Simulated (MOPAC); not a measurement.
**CH5NOSi (SMILES C1N[SiH2]O1) at AM1**

What is the adiabatic ionisation energy of CH5NOSi at AM1? 

The results are computed with MOPAC 23.2.5.

1 further run of the same task is left out (set aside as unsound or not needed).

### 1 Starting point

CH5NOSi: 9 atoms, total charge 0, spin state singlet. SMILES: `C1N[SiH2]O1`. All atoms were displaced at random from a relaxed shape. The run starts from this shape.

Bond lengths: C1–N2 1.451 Å, N2–Si3 1.732 Å, C1–O4 1.421 Å, Si3–O4 1.655 Å, C1–H5 1.085 Å, C1–H6 1.122 Å, N2–H7 1.038 Å, Si3–H8 1.489 Å, Si3–H9 1.485 Å. Some angles: C1–N2–Si3 88.2°, N2–C1–O4 98.9°, N2–Si3–O4 80.2°, C1–O4–Si3 92.3°, C1–N2–H7 118.5°, Si3–N2–H7 129.6°, N2–C1–H5 113.5°, N2–C1–H6 112.9°, O4–C1–H5 110.9°, O4–C1–H6 110.1°.

### 2 A geometry optimisation at AM1

The input, job.mop:

```
AM1 DISP CYCLES=300 GNORM=0.05 MULLIK EF BONDS AUX(PRECISION=6) T=10M THREADS=1
CH5NOSi, AM1
C1N[SiH2]O1
C -0.818826 1 0.718140 1 0.129207 1
N -0.107772 1 0.033960 1 -0.934885 1
Si 0.729181 1 -0.872260 1 0.280652 1
O -0.317734 1 -0.018267 1 1.236073 1
H -1.897902 1 0.625053 1 0.059205 1
H -0.530837 1 1.798818 1 0.222677 1
H 0.272289 1 0.598887 1 -1.718826 1
H 2.175042 1 -0.588029 1 0.493320 1
H 0.533859 1 -2.344026 1 0.271525 1
```

The run is started by

```console
$ mopac job.mop
```

job.out:

```text
MOPAC v23.2.5
AM1 CALCULATION RESULTS

 *  AM1        - The AM1 Hamiltonian to be used
 *  EF         - USE EF ROUTINE FOR MINIMUM SEARCH
 *  THREADS=1  - MULTI-THREADING NOT USED
 *  CYCLES=    - DO A MAXIMUM OF 300 STEPS
 *  GNORM      - EXIT WHEN GRADIENT NORM DROPS BELOW 0.050
 *  AUX        - OUTPUT AUXILIARY INFORMATION
 *  DISP       - PRINT DISPERSION AND HYDROGEN BOND ENERGIES
 *  BONDS      - FINAL BOND-ORDER MATRIX TO BE PRINTED
 *  MULLIK     - THE MULLIKEN ANALYSIS TO BE PERFORMED
AM1 DISP CYCLES=300 GNORM=0.05 MULLIK EF BONDS AUX(PRECISION=6) T=10M THREADS=1
 CH5NOSi, AM1
 C1N[SiH2]O1
   ATOM   CHEMICAL          X               Y               Z
  NUMBER   SYMBOL      (ANGSTROMS)     (ANGSTROMS)     (ANGSTROMS)

     1       C         -0.81882600  *   0.71814000  *   0.12920700  *
     2       N         -0.10777200  *   0.03396000  *  -0.93488500  *
     3      Si          0.72918100  *  -0.87226000  *   0.28065200  *
     4       O         -0.31773400  *  -0.01826700  *   1.23607300  *
     5       H         -1.89790200  *   0.62505300  *   0.05920500  *
     6       H         -0.53083700  *   1.79881800  *   0.22267700  *
     7       H          0.27228900  *   0.59888700  *  -1.71882600  *
     8       H          2.17504200  *  -0.58802900  *   0.49332000  *
     9       H          0.53385900  *  -2.34402600  *   0.27152500  *

          CARTESIAN COORDINATES

    NO.       ATOM           X           Y           Z

     1         C         -0.8188      0.7181      0.1292
     2         N         -0.1078      0.0340     -0.9349
     3        Si          0.7292     -0.8723      0.2807
     4         O         -0.3177     -0.0183      1.2361
     5         H         -1.8979      0.6251      0.0592
     6         H         -0.5308      1.7988      0.2227
     7         H          0.2723      0.5989     -1.7188
     8         H          2.1750     -0.5880      0.4933
     9         H          0.5339     -2.3440      0.2715

           Empirical Formula: C H5 N O Si  =     9 atoms

      MOLECULAR POINT GROUP   :   C1

      RHF CALCULATION, NO. OF DOUBLY OCCUPIED LEVELS = 12

          Geometry optimization using EF

          DIAGONAL MATRIX USED AS START HESSIAN

 CYCLE:     1 TIME:   0.000 TIME LEFT: 10.00M  GRAD.:   224.174 HEAT: -29.07333
 CYCLE:     2 TIME:   0.000 TIME LEFT: 10.00M  GRAD.:   161.563 HEAT: -35.16262
 CYCLE:     3 TIME:   0.008 TIME LEFT: 10.00M  GRAD.:    88.357 HEAT: -40.37815
 CYCLE:     4 TIME:   0.000 TIME LEFT: 10.00M  GRAD.:    66.075 HEAT: -42.14422
 CYCLE:     5 TIME:   0.000 TIME LEFT: 10.00M  GRAD.:    59.124 HEAT: -42.33288
 CYCLE:     6 TIME:   0.000 TIME LEFT: 10.00M  GRAD.:    38.619 HEAT: -43.41096
 CYCLE:     7 TIME:   0.000 TIME LEFT: 10.00M  GRAD.:    23.862 HEAT: -43.87532
 CYCLE:     8 TIME:   0.008 TIME LEFT: 10.00M  GRAD.:    14.600 HEAT: -44.22323
 CYCLE:     9 TIME:   0.000 TIME LEFT: 10.00M  GRAD.:    24.075 HEAT: -44.58587
 CYCLE:    10 TIME:   0.000 TIME LEFT: 10.00M  GRAD.:    32.872 HEAT: -44.92705
 CYCLE:    11 TIME:   0.000 TIME LEFT: 10.00M  GRAD.:    12.867 HEAT: -45.26324
 CYCLE:    12 TIME:   0.008 TIME LEFT: 10.00M  GRAD.:     9.761 HEAT: -45.45293
 CYCLE:    13 TIME:   0.000 TIME LEFT: 10.00M  GRAD.:    10.669 HEAT: -45.55492
 CYCLE:    14 TIME:   0.000 TIME LEFT: 10.00M  GRAD.:     7.276 HEAT: -45.63632
 CYCLE:    15 TIME:   0.000 TIME LEFT: 10.00M  GRAD.:     8.169 HEAT: -45.70261
 CYCLE:    16 TIME:   0.000 TIME LEFT: 10.00M  GRAD.:     8.151 HEAT: -45.75608
 CYCLE:    17 TIME:   0.008 TIME LEFT: 10.00M  GRAD.:     4.282 HEAT: -45.80580
 CYCLE:    18 TIME:   0.000 TIME LEFT: 10.00M  GRAD.:     2.428 HEAT: -45.82790
 CYCLE:    19 TIME:   0.000 TIME LEFT: 10.00M  GRAD.:     2.289 HEAT: -45.83882
 CYCLE:    20 TIME:   0.000 TIME LEFT: 10.00M  GRAD.:     2.034 HEAT: -45.84858
 CYCLE:    21 TIME:   0.000 TIME LEFT: 10.00M  GRAD.:     1.264 HEAT: -45.85303
 CYCLE:    22 TIME:   0.000 TIME LEFT: 10.00M  GRAD.:     0.878 HEAT: -45.85516
 CYCLE:    23 TIME:   0.008 TIME LEFT: 10.00M  GRAD.:     0.732 HEAT: -45.85630
 CYCLE:    24 TIME:   0.000 TIME LEFT: 10.00M  GRAD.:     0.534 HEAT: -45.85700
 CYCLE:    25 TIME:   0.000 TIME LEFT: 10.00M  GRAD.:     0.408 HEAT: -45.85740
 CYCLE:    26 TIME:   0.000 TIME LEFT: 10.00M  GRAD.:     0.384 HEAT: -45.85771
 CYCLE:    27 TIME:   0.000 TIME LEFT: 10.00M  GRAD.:     0.383 HEAT: -45.85798
 CYCLE:    28 TIME:   0.008 TIME LEFT: 10.00M  GRAD.:     0.361 HEAT: -45.85830
 CYCLE:    29 TIME:   0.000 TIME LEFT: 10.00M  GRAD.:     0.395 HEAT: -45.85863
 CYCLE:    30 TIME:   0.000 TIME LEFT: 10.00M  GRAD.:     0.489 HEAT: -45.85909
 CYCLE:    31 TIME:   0.000 TIME LEFT: 10.00M  GRAD.:     0.523 HEAT: -45.85949
 CYCLE:    32 TIME:   0.000 TIME LEFT: 10.00M  GRAD.:     0.649 HEAT: -45.86004
 CYCLE:    33 TIME:   0.008 TIME LEFT: 10.00M  GRAD.:     0.591 HEAT: -45.86039
 CYCLE:    34 TIME:   0.000 TIME LEFT: 10.00M  GRAD.:     0.744 HEAT: -45.86123
 CYCLE:    35 TIME:   0.000 TIME LEFT: 10.00M  GRAD.:     0.434 HEAT: -45.86157
 CYCLE:    36 TIME:   0.000 TIME LEFT: 10.00M  GRAD.:     0.186 HEAT: -45.86185
 CYCLE:    37 TIME:   0.000 TIME LEFT: 10.00M  GRAD.:     0.216 HEAT: -45.86188
 CYCLE:    38 TIME:   0.000 TIME LEFT: 10.00M  GRAD.:     0.101 HEAT: -45.86188
 CYCLE:    39 TIME:   0.008 TIME LEFT: 10.00M  GRAD.:     0.039 HEAT: -45.86190

     GRADIENT =  0.03920 IS LESS THAN CUTOFF =  0.05000

 -------------------------------------------------------------------------------
 AM1 DISP CYCLES=300 GNORM=0.05 MULLIK EF BONDS AUX(PRECISION=6) T=10M THREADS=1
 CH5NOSi, AM1
 C1N[SiH2]O1

     GEOMETRY OPTIMISED USING EIGENVECTOR FOLLOWING (EF).
     SCF FIELD WAS ACHIEVED

                              AM1 CALCULATION

          FINAL HEAT OF FORMATION =        -45.86190 KCAL/MOL =    -191.88620 KJ/MOL

          TOTAL ENERGY            =     -18637.21354 KCAL/MOL = ELECTRONIC ENERGY + CORE-CORE REPULSION
          ENERGY OF ATOMS         =      18591.35163 KCAL/MOL
                              SUM =        -45.86190 KCAL/MOL
          DISPERSION ENERGY       =          0.00000 KCAL/MOL
                              SUM =        -45.86190 KCAL/MOL = FINAL HEAT OF FORMATION

          TOTAL ENERGY            =       -808.18607 EV
          ELECTRONIC ENERGY       =      -2361.65333 EV
          CORE-CORE REPULSION     =       1553.46726 EV
          COSMO AREA              =        108.03 SQUARE ANGSTROMS
          COSMO VOLUME            =         96.48 CUBIC ANGSTROMS

          GRADIENT NORM           =          0.03920          =       0.01307 PER ATOM
          IONIZATION POTENTIAL    =          9.293418 EV
          HOMO LUMO ENERGIES (EV) =         -9.293  0.349
          NO. OF FILLED LEVELS    =         12
          MOLECULAR WEIGHT        =         75.1421         POINT GROUP:  Cs

          MOLECULAR DIMENSIONS (Angstroms)

            Atom       Atom       Distance
            H     9    H     6     4.37520
            H     5    H     8     3.67805
            O     4    H     7     3.10708

          SCF CALCULATIONS        =         42

          WALL-CLOCK TIME         =      0.070 SECONDS
          COMPUTATION TIME        =      0.074 SECONDS

   ATOM   CHEMICAL          X               Y               Z
  NUMBER   SYMBOL      (ANGSTROMS)     (ANGSTROMS)     (ANGSTROMS)

     1       C         -0.83519665  *   0.75611665  *   0.12528545  *
     2       N          0.00080449  *   0.11489818  *  -0.86840437  *
     3      Si          0.79029377  *  -0.92796147  *   0.24333009  *
     4       O         -0.37446541  *   0.03833117  *   1.27268546  *
     5       H         -1.93867385  *   0.58606111  *  -0.01910923  *
     6       H         -0.63862794  *   1.85714393  *   0.25411047  *
     7       H         -0.05217007  *   0.36606905  *  -1.80710107  *
     8       H          2.19788949  *  -0.72692571  *   0.53334861  *
     9       H          0.53921897  *  -2.35593418  *   0.18350106  *

                             CARTESIAN COORDINATES

   1    C       -0.835196655     0.756116649     0.125285454
   2    N        0.000804494     0.114898175    -0.868404374
   3   Si        0.790293767    -0.927961473     0.243330091
   4    O       -0.374465414     0.038331168     1.272685455
   5    H       -1.938673849     0.586061109    -0.019109230
   6    H       -0.638627943     1.857143934     0.254110473
   7    H       -0.052170073     0.366069051    -1.807101074
   8    H        2.197889494    -0.726925710     0.533348610
   9    H        0.539218968    -2.355934176     0.183501063

           Empirical Formula: C H5 N O Si  =     9 atoms

      MOLECULAR POINT GROUP   :   Cs

                  EIGENVALUES
 -38.19111 -32.07570 -24.10845 -18.27818 -16.19621 -16.01866 -15.37569 -13.14808
 -12.44854 -12.20672 -11.27463  -9.29342   0.34880   1.46238   1.89163   2.36914
   4.33677   4.60334   4.63914   5.27241   6.59799

              NET ATOMIC CHARGES AND DIPOLE CONTRIBUTIONS

  ATOM NO.   TYPE          CHARGE      No. of ELECS.   s-Pop       p-Pop
    1          C           0.118844        3.8812     1.22664     2.65451
    2          N          -0.744486        5.7445     1.53312     4.21136
    3         Si           1.332035        2.6680     0.82491     1.84306
    4          O          -0.537551        6.5376     1.89553     4.64202
    5          H           0.074493        0.9255     0.92551
    6          H           0.074477        0.9255     0.92552
    7          H           0.208645        0.7914     0.79136
    8          H          -0.263240        1.2632     1.26324
    9          H          -0.263219        1.2632     1.26322
 DIPOLE           X         Y         Z       TOTAL
 POINT-CHG.     1.108    -0.877    -1.186     1.845
 HYBRID        -0.258     0.436    -0.818     0.962
 SUM            0.850    -0.441    -2.004     2.221

          ATOMIC ORBITAL ELECTRON POPULATIONS

     Atom    s        px        py        pz
    1  C   1.22664   0.94904   0.95042   0.75505
    2  N   1.53312   1.53368   1.53560   1.14209
    3 Si   0.82491   0.69704   0.70279   0.44323
    4  O   1.89553   1.66551   1.60620   1.37031
    5  H   0.92551
    6  H   0.92552
    7  H   0.79136
    8  H   1.26324
    9  H   1.26322

          BONDING CONTRIBUTION OF EACH M.O.

  1.1748  0.9736  1.4571  1.7858  1.3423  1.9655  1.8856  1.8028  1.9021  1.4260
  0.2919  0.8297 -1.3106 -2.0557 -1.9159 -1.8011 -2.1017 -1.9797 -1.9726 -1.7967
 -1.9034

            (VALENCIES)   BOND ORDERS

     1  C     (3.861)     4  O 0.979     2  N 0.958     5  H 0.937     6  H 0.937     3 Si 0.038

     2  N     (2.811)     1  C 0.958     7  H 0.917     3 Si 0.821     4  O 0.039     9  H 0.021     8  H 0.021
                          5  H 0.016     6  H 0.016

     3 Si     (3.456)     8  H 0.881     9  H 0.881     2  N 0.821     4  O 0.809     1  C 0.038     7  H 0.011

     4  O     (1.903)     1  C 0.979     3 Si 0.809     2  N 0.039     7  H 0.022     6  H 0.014     5  H 0.014
                          8  H 0.013     9  H 0.013

     5  H     (0.994)     1  C 0.937     6  H 0.017     2  N 0.016     4  O 0.014

     6  H     (0.994)     1  C 0.937     5  H 0.017     2  N 0.016     4  O 0.014

     7  H     (0.956)     2  N 0.917     4  O 0.022     3 Si 0.011

     8  H     (0.931)     3 Si 0.881     2  N 0.021     4  O 0.013     9  H 0.011

     9  H     (0.931)     3 Si 0.881     2  N 0.021     4  O 0.013     8  H 0.011

           MULLIKEN POPULATION ANALYSIS

        MULLIKEN POPULATIONS AND CHARGES

      NO.  ATOM   POPULATION      CHARGE
        1    C     3.966166      0.033834
        2    N     5.920986     -0.920986
        3   Si     2.365005      1.634995
        4    O     6.583876     -0.583876
        5    H     0.875368      0.124632
        6    H     0.875397      0.124603
        7    H     0.730703      0.269297
        8    H     1.341260     -0.341260
        9    H     1.341238     -0.341238

          Chemical-Potential Equalization

          Energy                    =                  NaN   kcal/mol
          Pot(1)                    =                  NaN   eV
          Dipole correction(1)      =                  NaN   au

 *                    *
 * JOB ENDED NORMALLY *
 *                    *

 TOTAL JOB TIME:             0.08 SECONDS

 == MOPAC DONE ==
```

It took 0.1 s on 1 thread of Arm Neoverse N1, shared host.

The path in brief:

| step | energy from the first frame kept (eV) | largest force (eV/Å) |
| --- | --- | --- |
| 0 | 0.0000 | 6.9551 |
| 2 | -0.4902 | 2.2382 |
| 4 | -0.5750 | 1.5420 |
| 6 | -0.6419 | 0.5043 |
| 8 | -0.6727 | 0.6232 |
| 10 | -0.7021 | 0.3360 |
| 12 | -0.7147 | 0.2586 |
| 14 | -0.7211 | 0.2095 |
| 16 | -0.7256 | 0.0974 |
| 18 | -0.7270 | 0.0493 |
| 20 | -0.7276 | 0.0338 |
| 22 | -0.7278 | 0.0160 |
| 24 | -0.7278 | 0.0101 |
| 26 | -0.7279 | 0.0083 |
| 28 | -0.7279 | 0.0077 |
| 30 | -0.7279 | 0.0131 |
| 32 | -0.7280 | 0.0138 |
| 34 | -0.7280 | 0.0129 |
| 36 | -0.7280 | 0.0061 |
| 38 | -0.7280 | 0.0011 |

After the run. Bond lengths: C1–N2 1.448 Å, N2–Si3 1.717 Å, C1–O4 1.430 Å, Si3–O4 1.830 Å, C1–H5 1.126 Å, C1–H6 1.126 Å, N2–H7 0.973 Å, Si3–H8 1.451 Å, Si3–H9 1.451 Å. Some angles: C1–N2–Si3 95.2°, N2–C1–O4 98.2°, N2–Si3–O4 75.6°, C1–O4–Si3 91.1°, C1–N2–H7 121.1°, Si3–N2–H7 143.8°, N2–C1–H5 114.3°, N2–C1–H6 114.3°, O4–C1–H5 110.1°, O4–C1–H6 110.1°.

### 3 The doublet cation: a geometry optimisation at AM1

The input, mol.mop:

```
AM1 DISP DOUBLET GNORM=0.05 CHARGE=1 CYCLES=300 THREADS=1 AUX(PRECISION=6)
optimise of CH5NOSi

C -0.835197 1 0.756117 1 0.125285 1
N 0.000804 1 0.114898 1 -0.868404 1
Si 0.790294 1 -0.927961 1 0.243330 1
O -0.374465 1 0.038331 1 1.272685 1
H -1.938674 1 0.586061 1 -0.019109 1
H -0.638628 1 1.857144 1 0.254110 1
H -0.052170 1 0.366069 1 -1.807101 1
H 2.197889 1 -0.726926 1 0.533349 1
H 0.539219 1 -2.355934 1 0.183501 1
```

The run is started by

```console
$ mopac mol.mop
```

mol.out, shortened:

```text
MOPAC v23.2.5
AM1 CALCULATION RESULTS
[...]
 *  GNORM      - EXIT WHEN GRADIENT NORM DROPS BELOW 0.050
[...]
           Empirical Formula: C H5 N O Si  =     9 atoms
      MOLECULAR POINT GROUP   :   Cs
[...]
 CYCLE:     1 TIME:   0.008 TIME LEFT:  2.00D  GRAD.:    91.280 HEAT:  155.7638
[...]
 CYCLE:    28 TIME:   0.000 TIME LEFT:  2.00D  GRAD.:     0.047 HEAT:  150.8587
[...]
     SCF FIELD WAS ACHIEVED
[...]
                              SUM =        150.85871 KCAL/MOL = FINAL HEAT OF FORMATION
          TOTAL ENERGY            =       -799.65546 EV
          ELECTRONIC ENERGY       =      -2345.80063 EV
          CORE-CORE REPULSION     =       1546.14517 EV
          COSMO AREA              =        109.32 SQUARE ANGSTROMS
          COSMO VOLUME            =         97.68 CUBIC ANGSTROMS
          GRADIENT NORM           =          0.04719          =       0.01573 PER ATOM
          IONIZATION POTENTIAL    =         15.973734 EV
          ALPHA SOMO LUMO (EV)    =        -15.974 -6.151
          BETA  SOMO LUMO (EV)    =        -16.543 -7.532
          NO. OF ALPHA ELECTRONS  =         12
          NO. OF BETA  ELECTRONS  =         11
          MOLECULAR WEIGHT        =         75.1421         POINT GROUP:  Cs
[...]
              NET ATOMIC CHARGES AND DIPOLE CONTRIBUTIONS
  ATOM NO.   TYPE          CHARGE      No. of ELECS.   s-Pop       p-Pop
    1          C           0.023176        3.9768     1.25071     2.72612
    2          N          -0.294606        5.2946     1.60883     3.68578
    3         Si           1.310440        2.6896     0.88291     1.80665
    4          O          -0.481274        6.4813     1.89124     4.59003
    5          H           0.217442        0.7826     0.78256
    6          H           0.217203        0.7828     0.78280
    7          H           0.268974        0.7310     0.73103
    8          H          -0.130842        1.1308     1.13084
    9          H          -0.130512        1.1305     1.13051
 DIPOLE           X         Y         Z       TOTAL
 POINT-CHG.     1.026    -0.335    -3.260     3.434
 HYBRID        -0.408     0.598    -0.848     1.115
 SUM            0.618     0.263    -4.108     4.162
[...]
                    (S**2)  =    0.763528
[...]
 * JOB ENDED NORMALLY *
[...]
```

Wall time 0.1 s (1 thread of Arm Neoverse N1, shared host).

Step by step:

| step | energy from the first frame kept (eV) | largest force (eV/Å) |
| --- | --- | --- |
| 0 | 0.0000 | 2.8208 |
| 2 | -0.1716 | 0.8215 |
| 4 | -0.1960 | 0.3962 |
| 6 | -0.2076 | 0.2845 |
| 8 | -0.2110 | 0.0663 |
| 10 | -0.2119 | 0.0682 |
| 12 | -0.2126 | 0.0362 |
| 14 | -0.2127 | 0.0077 |
| 16 | -0.2127 | 0.0066 |
| 18 | -0.2127 | 0.0028 |
| 20 | -0.2127 | 0.0031 |
| 22 | -0.2127 | 0.0018 |
| 24 | -0.2127 | 0.0015 |
| 26 | -0.2127 | 0.0018 |
| 27 | -0.2127 | 0.0012 |

After the run. Bond lengths: C1–N2 1.429 Å, N2–Si3 1.850 Å, C1–O4 1.406 Å, Si3–O4 1.823 Å, C1–H5 1.141 Å, C1–H6 1.141 Å, N2–H7 0.992 Å, Si3–H8 1.448 Å, Si3–H9 1.448 Å. Some angles: C1–N2–Si3 93.6°, N2–C1–O4 99.0°, N2–Si3–O4 71.9°, C1–O4–Si3 95.5°, C1–N2–H7 122.7°, Si3–N2–H7 143.7°, N2–C1–H5 113.8°, N2–C1–H6 113.7°, O4–C1–H5 111.3°, O4–C1–H6 111.3°.

### 4 Results

Level: AM1.

| quantity | value |
| --- | --- |
| run 1, AM1: total energy at the end | -29.70029 Eh |
| run 1, AM1: dipole moment | 2.22 D |
| run 1, AM1: HOMO energy | -9.29 eV |
| run 1, AM1: LUMO energy | 0.35 eV |
| run 1, AM1: HOMO–LUMO gap | 9.64 eV |
| run 1, AM1: heat of formation | -45.9 kcal/mol |
| doublet cation: total energy at the end | -29.38680 Eh |
| doublet cation: HOMO energy (over α and β) | -15.97 eV |
| doublet cation: LUMO energy (over α and β) | -7.53 eV |
| doublet cation: heat of formation | 150.9 kcal/mol |
| doublet cation: ⟨S²⟩ | 0.764 |
| adiabatic ionisation energy (to the doublet cation, no zero-point term) | 8.531 eV |

The adiabatic ionisation energy (to the doublet cation, no zero-point term) is 8.53 eV (823 kJ/mol). The optimisation (run 1, AM1) took 38 steps and changed the energy by -0.728 eV. Mulliken charges (run 1, AM1) run from -0.92 on N2 to +1.63 on Si3. The optimisation (doublet cation) took 27 steps and changed the energy by -0.213 eV.
